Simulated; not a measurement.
# NiS2 (Vaesite): the cost of one run

Computed with an electronic-structure code (DFT PBE+U (U_eff = 6.2 eV on Ni 3d), scalar-relativistic, plane waves, PAW, unless a step's input says otherwise).

**1. Starting point**

It takes space group Pa-3 (No. 205, cubic). The conventional cell has a = 5.841 Å, b = 5.841 Å, c = 5.841 Å, α = 90.00°, β = 90.00°, γ = 90.00°. Ni (site symmetry -3) is surrounded by 6 S at 2.47 Å. Around S (site symmetry 3) lie 1 S at 2.09 Å and 3 Ni at 2.47 Å.

As a file:

```
Ni S
1.0
     5.84093    0.00000    0.00000
     0.00000    5.84093    0.00000
     0.00000    0.00000    5.84093
Ni S
4 8
Cartesian
  0.0000 0.0000 0.0000
  2.9205 0.0000 2.9205
  2.9205 2.9205 0.0000
  0.0000 2.9205 2.9205
  2.3176 2.3176 2.3176
  0.6028 3.5233 5.2381
  5.2381 0.6028 3.5233
  3.5233 5.2381 0.6028
  3.5233 3.5233 3.5233
  5.2381 2.3176 0.6028
  0.6028 5.2381 2.3176
  2.3176 0.6028 5.2381
```

An earlier run at PBE+U (U_eff = 6.2 eV on Ni 3d) left this cell at 16.606 Å³/atom and 0.00 GPa (4×4×4 mesh).

**2. Coarse mesh, to find the state of the open shells**

input.yaml reads:

```yaml
crystal:
  lattice:
    - [5.8409333327, 0.0, 0.0]
    - [0.0, 5.8409333327, 0.0]
    - [0.0, 0.0, 5.8409333327]
  atoms:
    - { symbol: Ni, position: [0.0, 0.0, 0.0], spin: 4.0 }
    - { symbol: Ni, position: [0.5, 0.0, 0.5], spin: 4.0 }
    - { symbol: Ni, position: [0.5, 0.5, 0.0], spin: 4.0 }
    - { symbol: Ni, position: [0.0, 0.5, 0.5], spin: -4.0 }
    - { symbol: S, position: [0.3967936166, 0.3967936166, 0.3967936166] }
    - { symbol: S, position: [0.1032063834, 0.6032063834, 0.8967936166] }
    - { symbol: S, position: [0.8967936166, 0.1032063834, 0.6032063834] }
    - { symbol: S, position: [0.6032063834, 0.8967936166, 0.1032063834] }
    - { symbol: S, position: [0.6032063834, 0.6032063834, 0.6032063834] }
    - { symbol: S, position: [0.8967936166, 0.3967936166, 0.1032063834] }
    - { symbol: S, position: [0.1032063834, 0.8967936166, 0.3967936166] }
    - { symbol: S, position: [0.3967936166, 0.1032063834, 0.8967936166] }
basis:
  ecutwfc: 420
  ecutrho_ratio: 4
kpoints:
  mp_grid: { grid: [3, 3, 3] }
hamiltonian:
  xc: pbe
  hubbard: { sites: [{ species: Ni, l: d, u_eff: 6.2 }] }
scf:
  occupations: { method: gaussian, width: 0.05 }
output:
  forces: true
  stress: true
  eigenvalues: true
  populations: true
  hubbard: { sites: [{ species: Ni, l: d }] }
magnetization:
  spin_polarized: true
```

Run with:

```
$ dft run input.yaml --threads 8 --pin off --max-ram 22528MiB --backend cpu --events-out ev --progress --plain --runs-dir out
```

What time and memory should one allow on 8 threads of Arm Neoverse V2, shared host?

About 18 s, with a peak of 1.9 GiB.
